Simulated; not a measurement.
# RuH₂+ (quartet): wave-function methods side by side, def2-SVP

An exercise on one series of results from a longer session: the logs are not shown, and one member is left open.

Method: def2-SVP, core rule «outside noble gas», up to 4 orbitals frozen; program: unnamed code, Gaussian basis.

The runs, in order: UHF; CCSD(T) on ROHF; CCSD(T) on UHF; CISD; CCSDT(Q) on ROHF; CCSDT(Q) on UHF; CASSCF and MRCISD+Q, 9 electrons in 8 orbitals; CASSCF and MRCISD+Q(relaxed), 9 electrons in 8 orbitals; CASSCF and NEVPT2, 9 electrons in 8 orbitals.

22 further runs of the same task are left out: 8 that didn't finish, 14 set aside as unsound or not needed.

### The system

The geometry is a PBE0/def2-TZVP stationary point (not a proven minimum) of the parent state, kept for this charge and spin. No spin-orbit coupling is included. Elements past krypton take def2 core potentials.

3 atoms, charge 1, spin multiplicity 4.

Atoms are counted from 1 here; the program's logs count them from 0.

Bond lengths: Ru1–H2 1.559 Å, Ru1–H3 1.559 Å. Angles: H2–Ru1–H3 75.0°.

The first run:

Input file in.yaml:

```yaml
crystal:
  periodic: [false, false, false]
  atoms:
    - {symbol: Ru, position_ang: [0.000000, 0.000000, -0.024187]}
    - {symbol: H, position_ang: [0.000000, 0.949682, 1.212659]}
    - {symbol: H, position_ang: [0.000000, -0.949682, 1.212659]}
basis:
  gaussian: {orbitals: def2-SVP}
total_charge: 1
magnetization: {spin_polarized: true, initial_magnetization: 3}
hamiltonian: {xc: hf}
output: {orbitals: {seedname: orbitals}}
```

Command:

```console
> dft run in.yaml --threads 1 --pin off --events-out ev --progress --plain --max-ram 2393MiB
```

Among the steps run: UHF; CCSD(T) on ROHF; CCSD(T) on UHF; CISD; CCSDT(Q) on ROHF; CCSDT(Q) on UHF; CASSCF and MRCISD+Q, 9 electrons in 8 orbitals; CASSCF and MRCISD+Q(relaxed), 9 electrons in 8 orbitals; CASSCF and NEVPT2, 9 electrons in 8 orbitals.

One of the session's tables, all rows but one given; the rest of the session is left out.

```
                   method  from UCCSDT(Q) (kcal/mol)
                     ROHF                    +126.82
                      UHF                    +120.08
                     RMP2                     +17.72
                     UMP2                     +19.19
                     CISD                     +13.54
                    RCCSD                          ?
                    UCCSD                      +4.23
                 RCCSD(T)                      +1.88
                 UCCSD(T)                      +0.82
                   UCCSDT                      +0.21
                UCCSDT(Q)                          0
           CASSCF valence                     +87.76
           NEVPT2 valence                     +16.10
           MRCISD valence                      +6.14
         MRCISD+Q valence                      +2.35
MRCISD+Q(relaxed) valence                      +1.57
```

**Question.** Estimate the row for RCCSD.

**Answer.** from UCCSDT(Q) (kcal/mol): +5.40. In the column «from UCCSDT(Q) (kcal/mol)» it lies between UCCSD (+4.23) and MRCISD valence (+6.14).

Among the levels timed on like hardware and quicker than the yardstick, those that no quicker one beats, quickest first: UHF (13 s, +120.08 kcal/mol); CISD (18 s, +13.54 kcal/mol); MRCISD+Q valence (23 s, +2.35 kcal/mol); MRCISD+Q(relaxed) valence (24 s, +1.57 kcal/mol); UCCSD(T) (55 s, +0.82 kcal/mol).

Not comparable, so not listed: CCSDT(Q) on ROHF (they don't share determinant, frozen orbitals or solution with the rows shown, or repeat one).

Limits of these values: Warnings: spin contamination; coupled cluster took another determinant than the lowest. Restricted and unrestricted rows rest on different reference determinants; where their highest levels disagree by more than a few hundredths of an eV, they describe different states and don't form one ladder.

Time and hardware: 9 timed runs behind this (inputs of 3 atoms) took 13 s to 2.8 min of wall time each (median 24 s), on one thread of AMD EPYC. For example: CCSD(T)/def2-SVP (2 runs), 55 to 80 s each; CCSDT(Q)/def2-SVP (2 runs), 90 s to 2.8 min each. This isn't a like-for-like benchmark. The hosts were shared with other jobs. The program was a development build.
